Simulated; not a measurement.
# HC2: what a guessed cell relaxes into, part 3 of 3

Aim: relax a trial structure of HC2 and see where it ends.

DFT PBE+D3(BJ), scalar-relativistic, plane waves, PAW. The steps go on from the part before.

## Step 5: Spin check on a coarse mesh

Contents of input.yaml:

```yaml
crystal:
  lattice:
    - [2.724521254, 0.0, 0.0]
    - [0.0, 2.724521254, 0.0]
    - [0.0, 0.0, 4.0103798031]
  atoms:
    - { symbol: H, position: [0.5, 0.5, 0.0] }
    - { symbol: C, position: [0.5, 0.5, 0.3416132415], spin: 1.0 }
    - { symbol: C, position: [0.5, 0.5, 0.6583867585], spin: 1.0 }
basis:
  ecutwfc: 420
kpoints:
  mp_grid: { grid: [6, 6, 4] }
hamiltonian:
  xc: pbe
  dispersion: d3bj
scf:
  occupations: { method: gaussian, width: 0.1 }
  lower_state_search: "off"
output:
  forces: true
  stress: true
  eigenvalues: true
  populations: true
magnetization:
  spin_polarized: true
```

On the command line:

```bash
$ dft run input.yaml --threads 1 --pin off --max-ram 2560MiB --backend cpu --events-out ev --progress --plain --runs-dir out
```

The log of the run, shortened:

```text
[...]
SCF converged after 18 iterations
Magnetization: 0.0000 μB (4.5000 up, 4.5000 down)
Absolute magnetization: 0.0000 μB (∫|ρ↑−ρ↓|, with the PAW one-centre terms)
Spin contamination: 0.0000 ħ² per cell (⟨S²⟩ above its minimum at these occupations)
Per-site moments (μB) at R_I (Å): [(9.10767789004886e-8, 0.5651245232255382), (6.998172811835082e-8, 0.5240326223276736), (6.998172812701907e-8, 0.5240326223276736)]
[...]
        0.000000       0.000000      -0.205566
  P = ⅓ Tr σ = -0.3195 GPa (-3.195 kbar)
--- Band table (eV; the first three rows and the last of 60) ---
  k-point 0 ↑: bands = ["-12.8926", "-5.7139", "-3.0073", "2.1070", "2.1070", "9.6891", "9.6891", "10.3740", "13.7065", "16.3070"]
[...]
--- Löwdin populations: 3 sites ---
  site symbol       q [e]    m [muB]
     0      H      0.7883     0.0000
     1      C      4.0618     0.0000
     2      C      4.0618     0.0000
  spilling = 0.009794 (of n_electrons = 9.000000)
```

Wall time 6.1 s (1 thread of Intel Xeon at 2.50GHz (Skylake/Cascade Lake), shared host); peak memory 0.28 GiB.

By site:

```tsv
atom	Löwdin electrons
H1	0.79
C2	4.06
C3	4.06
```

The same cell is solved with trial moments on C. The largest site moment that stays is 0.00 μB and the cell's total 0.00 μB. The workflow keeps spin only above 0.25 μB on a site, so the next run goes without spin.

## Step 6: Full relaxation

The end of the coarse run is made exact in the group found at a tolerance of 0.06 Å and reduced to its primitive cell.

Contents of input.yaml:

```yaml
crystal:
  lattice:
    - [2.724521254, 0.0, 0.0]
    - [0.0, 2.724521254, 0.0]
    - [0.0, 0.0, 4.0103798031]
  atoms:
    - { symbol: H, position: [0.5, 0.5, 0.0] }
    - { symbol: C, position: [0.5, 0.5, 0.3416132415] }
    - { symbol: C, position: [0.5, 0.5, 0.6583867585] }
basis:
  ecutwfc: 420
kpoints:
  mp_grid: { grid: [16, 16, 12] }
hamiltonian:
  xc: pbe
  dispersion: d3bj
scf:
  occupations: { method: gaussian, width: 0.1 }
output:
  forces: true
  stress: true
  eigenvalues: true
relax:
  adjacent_minimum: "off"
  f_tol: 0.01
  max_steps: 80
  cell: { stress_tol: 0.05 }
```

On the command line:

```bash
$ dft run input.yaml --threads 1 --pin off --max-ram 2560MiB --backend cpu --events-out ev --progress --plain --runs-dir out
```

The log of the run:

```text
Warning: RAYON_NUM_THREADS=1 ignored (pool sized by the plan → 1); use --threads N
Engine: dft, x86_64-unknown-linux-gnu
Pseudopotentials: kind: paw
Pseudopotential: H, paw, valence charge 1, recommended cutoff 420 eV (normal), H.paw
Pseudopotential: C, paw, valence charge 4, recommended cutoff 420 eV (normal), C.paw
Functional definition: PBE
  parameter kappa = 0.804
  parameter beta = 0.06672455060314922
  exchange = pbe_x(kappa = kappa, mu = beta*pi^2/3)
  correlation = pbe_c(beta = beta)
Crystal: 3 atoms, lattice volume = 29.769 Å³
Basis set: ecut = 420 eV, 601 PW (Γ), exchange–correlation on 40×40×54 points (8 copies of the dense FFT grid, shifted against one another)
Bands: 9, of which v1, the nominal top of the filled ones, is band 5 counted from 1 (4 counted from 0)
Symmetry: 16 space group operations
Space group: P4/mmm (ITA 123), of the structure as read, at distance tolerance 3.1e-5 Å
k-points: 315 of 3072
Non-local potential: H, projectors of the file, l = 0: 2, l = 1: 1
Non-local potential: C, projectors of the file, l = 0: 2, l = 1: 2, l = 2: 1
PAW form: soft (Blöchl's): semilocal exchange-correlation on the pseudo side does not see the compensation charge
PAW one-centre angular grid: H, 110 points (default); XC on 64 Gauss nodes
PAW one-centre angular grid: C, 110 points (default); XC on 64 Gauss nodes
Initial density: superposition of atomic densities (neutral atoms: chi_scale 0, normalization atom), corrected by the library's trained network
Initial wavefunctions: pseudopotential atomic-orbital guess
Functional: x = pbe(κ = 0.804, μ = 0.2195149727645171), c = pbe(β = 0.06672455060314922)
SCF iter   1: F=—  HF=-512.531718 eV  |F-HF|=—  |Δ(HF+E_count)|=         —  Δρ=1.97e-2  dr2=8.95e-2  ethr=1.77e-3  ⟨swp⟩=4.3  Hψ=17190  notcnv=0
preconditioner: auto → LDOS  [metal: Δε(μ)=0.015 eV  Ē_g=13.080 eV  σ=0.100 eV  W_gap=0.09  n_scr=2 (ndim 8)  ℏωp=20.4 eV  f_vac=0.033  D(μ)=1.33/eV (n_scr^D=14)  β→1.0]
SCF iter   2: F=—  HF=-512.518445 eV  |F-HF|=—  |Δ(HF+E_count)|=   1.33e-2  Δρ=1.22e-2  dr2=3.46e-2  ethr=9.94e-4  ⟨swp⟩=2.7  Hψ=7492  notcnv=0  defer=68
SCF iter   3: F=—  HF=-512.510183 eV  |F-HF|=—  |Δ(HF+E_count)|=   8.26e-3  Δρ=1.21e-3  dr2=3.95e-4  ethr=3.84e-4  ⟨swp⟩=2.3  Hψ=4936  notcnv=0  defer=68
SCF iter   4: F=—  HF=-512.510224 eV  |F-HF|=—  |Δ(HF+E_count)|=   4.15e-5  Δρ=1.87e-4  dr2=5.67e-6  ethr=4.39e-6  ⟨swp⟩=2.1  Hψ=4060  notcnv=0  defer=68
SCF iter   5: F=—  HF=-512.510195 eV  |F-HF|=—  |Δ(HF+E_count)|=   2.89e-5  Δρ=1.80e-5  dr2=4.42e-8  ethr=6.30e-8  ⟨swp⟩=2.1  Hψ=4104  notcnv=0  defer=68
SCF iter   6: F=-512.510195 eV  HF=-512.510195 eV  |F-HF|=7.78e-10  |Δ(HF+E_count)|=   9.10e-8  Δρ=2.93e-6  dr2=1.55e-9  ethr=4.91e-10  ⟨swp⟩=3.9  Hψ=12061  notcnv=0
SCF 1 converged in 6 iterations: F = -512.510195 eV  dr2 = 1.55e-9
relax step   1: F+E_penalty+E_count = -512.51019544 eV  Δ(F+E_penalty+E_count) = +0.000e0 eV  max|allowed force component| = 3.469e-1 eV/Å  Δτ_max = 0.0000 Å  P = +0.922 GPa  Ω = 29.769 Å³  (6 SCF iters, dr2 threshold 1.00e-7 eV, accepted)
Crystal: 3 atoms, lattice volume = 28.842 Å³
Basis set: ecut = 420 eV, 553 PW (Γ), exchange–correlation on 40×40×54 points (8 copies of the dense FFT grid, shifted against one another)
Initial density: handed on by an earlier stage of this run
Initial wavefunctions: those handed on with the density
iter 1 solved again at ethr=5.44e-5 eV; its pass at ethr=3.10e-3 eV (dr2=4.89e-3 eV) is discarded
SCF iter   1: F=—  HF=-512.522532 eV  |F-HF|=—  |Δ(HF+E_count)|=         —  Δρ=4.74e-3  dr2=4.99e-3  ethr=5.44e-5  ⟨swp⟩=1.6  Hψ=23863  notcnv=0
preconditioner: auto → LDOS  [metal: Δε(μ)=0.018 eV  Ē_g=13.141 eV  σ=0.100 eV  W_gap=0.10  n_scr=2 (ndim 8)  ℏωp=20.7 eV  f_vac=0.016  D(μ)=1.34/eV (n_scr^D=14)  β→1.0]
SCF iter   2: F=—  HF=-512.521635 eV  |F-HF|=—  |Δ(HF+E_count)|=   8.97e-4  Δρ=2.37e-3  dr2=1.08e-3  ethr=5.44e-5  ⟨swp⟩=2.2  Hψ=4100  notcnv=0
SCF iter   3: F=—  HF=-512.521466 eV  |F-HF|=—  |Δ(HF+E_count)|=   1.70e-4  Δρ=4.12e-4  dr2=4.53e-5  ethr=1.20e-5  ⟨swp⟩=2.3  Hψ=3732  notcnv=0
SCF iter   4: F=—  HF=-512.521431 eV  |F-HF|=—  |Δ(HF+E_count)|=   3.47e-5  Δρ=6.83e-5  dr2=1.32e-6  ethr=5.04e-7  ⟨swp⟩=2.7  Hψ=4090  notcnv=0
SCF iter   5: F=-512.521432 eV  HF=-512.521432 eV  |F-HF|=1.88e-8  |Δ(HF+E_count)|=   4.56e-7  Δρ=9.48e-6  dr2=1.64e-8  ethr=3.33e-9  ⟨swp⟩=6.2  Hψ=15213  notcnv=0
SCF 2 converged in 5 iterations: F = -512.521432 eV  dr2 = 1.64e-8
relax step   2: F+E_penalty+E_count = -512.52143161 eV  Δ(F+E_penalty+E_count) = -1.124e-2 eV  max|allowed force component| = 1.386e-1 eV/Å  Δτ_max = 0.0004 Å  P = +0.814 GPa  Ω = 28.842 Å³  energy of the carried Pulay correction = +2.217e-3 eV  (5 SCF iters, dr2 threshold 3.00e-7 eV, accepted)
Crystal: 3 atoms, lattice volume = 28.777 Å³
iter 1 solved again at ethr=6.27e-6 eV; its pass at ethr=3.10e-3 eV (dr2=5.65e-4 eV) is discarded
SCF iter   1: F=—  HF=-512.522876 eV  |F-HF|=—  |Δ(HF+E_count)|=         —  Δρ=1.54e-3  dr2=5.41e-4  ethr=6.27e-6  ⟨swp⟩=2.0  Hψ=23458  notcnv=0
preconditioner: auto → LDOS  [metal: Δε(μ)=0.022 eV  Ē_g=13.091 eV  σ=0.100 eV  W_gap=0.12  n_scr=2 (ndim 8)  ℏωp=20.8 eV  f_vac=0.020  D(μ)=1.27/eV (n_scr^D=14)  β→1.0]
SCF iter   2: F=—  HF=-512.522786 eV  |F-HF|=—  |Δ(HF+E_count)|=   9.03e-5  Δρ=8.59e-4  dr2=1.84e-4  ethr=6.02e-6  ⟨swp⟩=2.5  Hψ=4202  notcnv=0
SCF iter   3: F=—  HF=-512.522696 eV  |F-HF|=—  |Δ(HF+E_count)|=   8.97e-5  Δρ=9.44e-5  dr2=1.72e-6  ethr=2.04e-6  ⟨swp⟩=2.3  Hψ=3739  notcnv=0
SCF iter   4: F=-512.522697 eV  HF=-512.522697 eV  |F-HF|=3.26e-8  |Δ(HF+E_count)|=   6.11e-7  Δρ=1.08e-5  dr2=1.89e-8  ethr=3.33e-9  ⟨swp⟩=6.1  Hψ=15051  notcnv=0
SCF 3 converged in 4 iterations: F = -512.522697 eV  dr2 = 1.89e-8
relax step   3: F+E_penalty+E_count = -512.52269673 eV  Δ(F+E_penalty+E_count) = -1.265e-3 eV  max|allowed force component| = 2.951e-2 eV/Å  Δτ_max = 0.0010 Å  P = -0.118 GPa  Ω = 28.777 Å³  energy of the carried Pulay correction = +2.376e-3 eV  (4 SCF iters, dr2 threshold 3.00e-7 eV, accepted)
Crystal: 3 atoms, lattice volume = 28.785 Å³
iter 1 solved again at ethr=9.67e-8 eV; its pass at ethr=3.10e-3 eV (dr2=8.70e-6 eV) is discarded
SCF iter   1: F=—  HF=-512.522737 eV  |F-HF|=—  |Δ(HF+E_count)|=         —  Δρ=1.83e-4  dr2=8.65e-6  ethr=9.67e-8  ⟨swp⟩=2.2  Hψ=22750  notcnv=0
preconditioner: auto → LDOS  [metal: Δε(μ)=0.012 eV  Ē_g=13.105 eV  σ=0.100 eV  W_gap=0.07  n_scr=2 (ndim 8)  ℏωp=20.8 eV  f_vac=0.022  D(μ)=1.32/eV (n_scr^D=14)  β→1.0]
SCF iter   2: F=—  HF=-512.522699 eV  |F-HF|=—  |Δ(HF+E_count)|=   3.81e-5  Δρ=1.10e-4  dr2=3.06e-6  ethr=9.62e-8  ⟨swp⟩=2.3  Hψ=4201  notcnv=0
SCF iter   3: F=-512.522698 eV  HF=-512.522698 eV  |F-HF|=5.16e-9  |Δ(HF+E_count)|=   9.03e-7  Δρ=9.58e-6  dr2=1.72e-8  ethr=3.33e-9  ⟨swp⟩=3.1  Hψ=10661  notcnv=0
SCF 4 converged in 3 iterations: F = -512.522698 eV  dr2 = 1.72e-8
relax step   4: F+E_penalty+E_count = -512.52269781 eV  Δ(F+E_penalty+E_count) = -1.081e-6 eV  max|allowed force component| = 2.780e-3 eV/Å  Δτ_max = 0.0000 Å  P = +0.000 GPa  Ω = 28.785 Å³  energy of the carried Pulay correction = +2.356e-3 eV  (3 SCF iters, dr2 threshold 3.00e-7 eV, accepted)
Basis set: ecut = 420 eV, 553 PW (Γ), exchange–correlation on 36×36×60 points (8 copies of the dense FFT grid, shifted against one another)
Initial wavefunctions: pseudopotential atomic-orbital guess (no wavefunctions were taken with the density)
iter 1 solved again at ethr=1.74e-7 eV; its pass at ethr=3.10e-3 eV (dr2=1.57e-5 eV) is discarded
SCF iter   1: F=—  HF=-512.520616 eV  |F-HF|=—  |Δ(HF+E_count)|=         —  Δρ=1.59e-4  dr2=9.09e-7  ethr=1.74e-7  ⟨swp⟩=3.4  Hψ=25268  notcnv=0
preconditioner: auto → LDOS  [metal: Δε(μ)=0.010 eV  Ē_g=13.104 eV  σ=0.100 eV  W_gap=0.06  n_scr=2 (ndim 8)  ℏωp=20.8 eV  f_vac=0.022  D(μ)=1.31/eV (n_scr^D=14)  β→1.0]
SCF iter   2: F=—  HF=-512.520662 eV  |F-HF|=—  |Δ(HF+E_count)|=   4.65e-5  Δρ=1.28e-5  dr2=2.19e-8  ethr=1.01e-8  ⟨swp⟩=2.0  Hψ=4240  notcnv=0
SCF iter   3: F=—  HF=-512.520663 eV  |F-HF|=—  |Δ(HF+E_count)|=   6.52e-9  Δρ=1.46e-6  dr2=2.01e-10  ethr=2.43e-10  ⟨swp⟩=2.2  Hψ=4295  notcnv=0
SCF iter   4: F=-512.520663 eV  HF=-512.520663 eV  |F-HF|=4.77e-12  |Δ(HF+E_count)|=  3.96e-10  Δρ=1.87e-7  dr2=5.27e-12  ethr=1.00e-12  ⟨swp⟩=6.0  Hψ=10887  notcnv=0
SCF 5 converged in 4 iterations: F = -512.520663 eV  dr2 = 5.27e-12
relax step   5: F+E_penalty+E_count = -512.52066250 eV  Δ(F+E_penalty+E_count) = +2.035e-3 eV  max|allowed force component| = 3.232e-3 eV/Å  Δτ_max = 0.0000 Å  P = -0.092 GPa  Ω = 28.785 Å³  stress off target by 1.17e-1 GPa  SCF on the basis re-selected at this cell (its energy is not comparable with the rows above)  (4 SCF iters)
basis re-selected at this cell: Δ(F+E_penalty+E_count) = +2.035e-3 eV, ΔP = -0.092 GPa vs the last step (what re-selecting the basis moved, of the pressure what is left beyond the Pulay correction that the steps carried, after the strain that the cell walked since its last selection, with what the two solves' SCF thresholds leave and, on support functions, any second-order correction that the steps lacked; it is no measure of the basis error at this ecutwfc). The dense FFT grid was sized anew with the basis: this SCF ran on 18×18×30 points, the steps before it on 20×20×27, so part of this shift can come from that change (see relax.cell in the input reference). This SCF's stress stands 1.17e-1 GPa from its target on what of the cell is left free (relax.cell.stress_tol is 5.00e-2 GPa) and its largest allowed force component is 3.23e-3 eV/Å (relax.f_tol is 1.00e-2 eV/Å): not within both, so this SCF does not close the relaxation
Crystal: 3 atoms, lattice volume = 28.685 Å³
Basis set: ecut = 420 eV, 545 PW (Γ), exchange–correlation on 36×36×60 points (8 copies of the dense FFT grid, shifted against one another)
iter 1 solved again at ethr=6.71e-7 eV; its pass at ethr=3.10e-3 eV (dr2=6.04e-5 eV) is discarded
SCF iter   1: F=—  HF=-512.520921 eV  |F-HF|=—  |Δ(HF+E_count)|=         —  Δρ=4.35e-4  dr2=5.01e-5  ethr=6.71e-7  ⟨swp⟩=2.6  Hψ=22764  notcnv=0
preconditioner: auto → LDOS  [metal: Δε(μ)=0.002 eV  Ē_g=13.116 eV  σ=0.100 eV  W_gap=0.01  n_scr=2 (ndim 8)  ℏωp=20.8 eV  f_vac=0.020  D(μ)=1.29/eV (n_scr^D=14)  β→1.0]
SCF iter   2: F=—  HF=-512.520942 eV  |F-HF|=—  |Δ(HF+E_count)|=   2.13e-5  Δρ=1.36e-4  dr2=2.20e-6  ethr=5.57e-7  ⟨swp⟩=2.3  Hψ=4259  notcnv=0
SCF iter   3: F=—  HF=-512.520944 eV  |F-HF|=—  |Δ(HF+E_count)|=   1.84e-6  Δρ=3.47e-5  dr2=3.78e-7  ethr=2.45e-8  ⟨swp⟩=2.2  Hψ=3778  notcnv=0
SCF iter   4: F=-512.520944 eV  HF=-512.520944 eV  |F-HF|=1.56e-8  |Δ(HF+E_count)|=   4.75e-8  Δρ=9.28e-6  dr2=2.43e-8  ethr=3.80e-10  ⟨swp⟩=3.2  Hψ=10699  notcnv=0
SCF 6 converged in 4 iterations: F = -512.520944 eV  dr2 = 2.43e-8
relax step   6: F+E_penalty+E_count = -512.52094405 eV  Δ(F+E_penalty+E_count) = -2.815e-4 eV  max|allowed force component| = 3.038e-3 eV/Å  Δτ_max = 0.0001 Å  P = +0.026 GPa  Ω = 28.685 Å³  energy of the carried Pulay correction = +2.527e-4 eV  (4 SCF iters, dr2 threshold 3.42e-8 eV, accepted)
iter 1 solved again at ethr=1.36e-7 eV; its pass at ethr=3.10e-3 eV (dr2=1.22e-5 eV) is discarded
SCF iter   1: F=—  HF=-512.520647 eV  |F-HF|=—  |Δ(HF+E_count)|=         —  Δρ=1.76e-5  dr2=2.53e-8  ethr=1.36e-7  ⟨swp⟩=3.4  Hψ=25316  notcnv=0
preconditioner: auto → LDOS  [metal: Δε(μ)=0.003 eV  Ē_g=13.116 eV  σ=0.100 eV  W_gap=0.02  n_scr=2 (ndim 8)  ℏωp=20.8 eV  f_vac=0.022  D(μ)=1.29/eV (n_scr^D=14)  β→1.0]
SCF iter   2: F=—  HF=-512.520685 eV  |F-HF|=—  |Δ(HF+E_count)|=   3.83e-5  Δρ=3.14e-6  dr2=1.43e-9  ethr=2.81e-10  ⟨swp⟩=2.6  Hψ=4693  notcnv=0
SCF iter   3: F=—  HF=-512.520685 eV  |F-HF|=—  |Δ(HF+E_count)|=   4.33e-9  Δρ=1.29e-6  dr2=3.83e-10  ethr=1.59e-11  ⟨swp⟩=2.1  Hψ=4307  notcnv=0
SCF iter   4: F=-512.520685 eV  HF=-512.520685 eV  |F-HF|=2.39e-12  |Δ(HF+E_count)|=  3.01e-11  Δρ=2.94e-7  dr2=1.90e-11  ethr=1.00e-12  ⟨swp⟩=4.1  Hψ=12333  notcnv=0
SCF 7 converged in 4 iterations: F = -512.520685 eV  dr2 = 1.90e-11
relax step   7: F+E_penalty+E_count = -512.52068501 eV  Δ(F+E_penalty+E_count) = +2.590e-4 eV  max|allowed force component| = 3.602e-3 eV/Å  Δτ_max = 0.0000 Å  P = +0.022 GPa  Ω = 28.685 Å³  stress off target by 3.58e-2 GPa  SCF on the basis re-selected at this cell (its energy is not comparable with the rows above)  (4 SCF iters)
basis re-selected at this cell: Δ(F+E_penalty+E_count) = +2.590e-4 eV, ΔP = -0.005 GPa vs the last step (what re-selecting the basis moved, of the pressure what is left beyond the Pulay correction that the steps carried, after the strain that the cell walked since its last selection, with what the two solves' SCF thresholds leave and, on support functions, any second-order correction that the steps lacked; it is no measure of the basis error at this ecutwfc). This SCF's stress stands 3.58e-2 GPa from its target on what of the cell is left free (relax.cell.stress_tol is 5.00e-2 GPa) and its largest allowed force component is 3.60e-3 eV/Å (relax.f_tol is 1.00e-2 eV/Å): within both
SCF converged after 4 iterations
Free energy (F): -512.520685 eV
Harris-Foulkes:  -512.520685 eV  (|F-HF|=2.39e-12)
Internal energy: -512.514212 eV  (E = F + TS)
E sigma→0 (E₀):  -512.517448 eV
Entropy (-TS):   -0.006473 eV (-2.158 meV/atom)
Fermi energy:    2.427846 eV
--- Per-component energies (eV) ---
  E_band       = -34.131727
  E_kinetic    = 180.280109
  E_local      = -287.072416  (includes V_loc(G=0)·N_el)
  E_nonlocal   = 58.407468
  E_hartree    = 75.611039
  E_xc         = -100.889611
  E_vxc        = -124.878679  (∫ρ·V_xc dr)
  E_paw        = -197.541173  (= ΣΔE_a)
  E_vpaw       = -12.089310  (= ΣTr[D̂ρ^β])
  E_aug_tail   = -0.000940  (compensation charges beyond the density's cutoff)
  E_ewald      = -240.959696
  E_disp       = -0.348993  (pairwise vdW)
  E_smearing   = -0.006473  (= −TS)
  E_closure    = -0.000000  (closes the sum)
  Σ components = -512.520685   (vs F -512.520685, Δ=0.00e0)
--- Forces (eV/Å), atoms counted from 1 ---
  atom   1  H     -0.00000000    -0.00000000     0.00000000
  atom   2  C      0.00000000     0.00000000    -0.00360159
  atom   3  C      0.00000000     0.00000000     0.00360159
  max |Σ_I F_I| component: 6.94e-18 eV/Å
--- Stress (GPa, compression-positive) ---
        0.014434       0.000000       0.000000
        0.000000       0.014434       0.000000
        0.000000       0.000000       0.035822
  P = ⅓ Tr σ = 0.0216 GPa (0.216 kbar)
--- Band table (eV; the first three rows and the last of 315) ---
  k-point 0: bands = ["-12.7601", "-5.3183", "-2.9017", "2.6834", "2.6834", "10.1331", "10.1331", "10.8358", "14.2406"]
  k-point 1: bands = ["-12.7380", "-5.5945", "-2.5636", "2.6958", "2.6958", "10.0777", "10.0777", "10.7684", "14.1661"]
  k-point 2: bands = ["-12.6758", "-6.1543", "-1.8241", "2.7313", "2.7313", "9.9307", "9.9307", "10.5458", "14.0012"]
  k-point 314: bands = ["-9.9610", "-4.7523", "-0.9912", "-0.9912", "2.5672", "4.9526", "4.9526", "11.6583", "12.1100"]
--- Relaxed structure (5 steps of the walk, 5 accepted, 2 SCFs on fresh bases) ---
  F+E_penalty+E_count = -512.52068501 eV   max|allowed force component| = 3.602e-3 eV/Å   (the final SCF, on the basis selected at the relaxed cell)
  cell:  # Å, volume = 28.6848 Å³
    - [2.661899722193379, 8.465359157957433e-35, 0.0]
    - [8.465359157957433e-35, 2.661899722193379, 0.0]
    - [0.0, 0.0, 4.048253950382647]
  atoms:
    - { symbol: H, position: [0.5, 0.5, 4.505816679538358e-21] }
    - { symbol: C, position: [0.5, 0.5, 0.3419519427979506] }
    - { symbol: C, position: [0.5, 0.5, 0.6580480572020493] }
```

Wall time 88 s (1 thread of Intel Xeon at 2.50GHz (Skylake/Cascade Lake), shared host); peak memory 0.41 GiB.

Step by step:

| step | energy from step 1 (eV/cell) | largest force component (eV/Å) | pressure (GPa) | volume (Å³) |
| --- | --- | --- | --- | --- |
| 1 | 0.0000 | 0.3469 | 0.92 | 29.77 |
| 2 | -0.0112 | 0.1386 | 0.81 | 28.84 |
| 3 | -0.0125 | 0.0295 | -0.12 | 28.78 |
| 4 | -0.0125 | 0.0028 | 0.00 | 28.78 |
| 5 | -0.0105 | 0.0032 | -0.09 | 28.78 |
| 6 | -0.0107 | 0.0030 | 0.03 | 28.68 |
| 7 | -0.0105 | 0.0036 | 0.02 | 28.68 |

Step 1 is the start. Steps 5, 7 each repeat the geometry before them on a plane-wave basis chosen anew, so the energy can jump there without any move.

|  | before | after | change |
| --- | --- | --- | --- |
| a (Å) | 2.725 | 2.662 | -2.3 % |
| b (Å) | 2.725 | 2.662 | -2.3 % |
| c (Å) | 4.010 | 4.048 | +0.9 % |
| volume (Å³/atom) | 9.92 | 9.56 | -3.6 % |
| shortest distance (Å) | 1.270 | 1.280 | +0.7 % |
| space group (0.01 Å) | P4/mmm | P4/mmm | same |

Forces and stress were held to the start's 16 operations: a distortion of lower symmetry was not tested.

## Step 7: Summary of results

What follows sums up all 3 parts. Changes of volume or cell count from the first structure of part 1.

| quantity | value |
| --- | --- |
| symmetry at the end (tolerance 0.05 Å) | space group P4/mmm (No. 123) |
| conventional cell | a = 2.662 Å, b = 2.662 Å, c = 4.048 Å, α = 90.00°, β = 90.00°, γ = 90.00° |
| volume | 9.56 Å³/atom |
| energy over the elements (uncorrected; H, N, O, F and Cl as molecules) | +1.84 eV/atom |
| gap on the mesh | none (metal) |

What this shows: The space group P4/mmm (No. 123) is kept, and the volume per atom shrinks by 20.4 % from the first guess. With a positive formation energy it can't be a ground state. No finished test with a distortion of lower symmetry is shown, so the end may be a saddle point. Other magnetic orders were not searched.
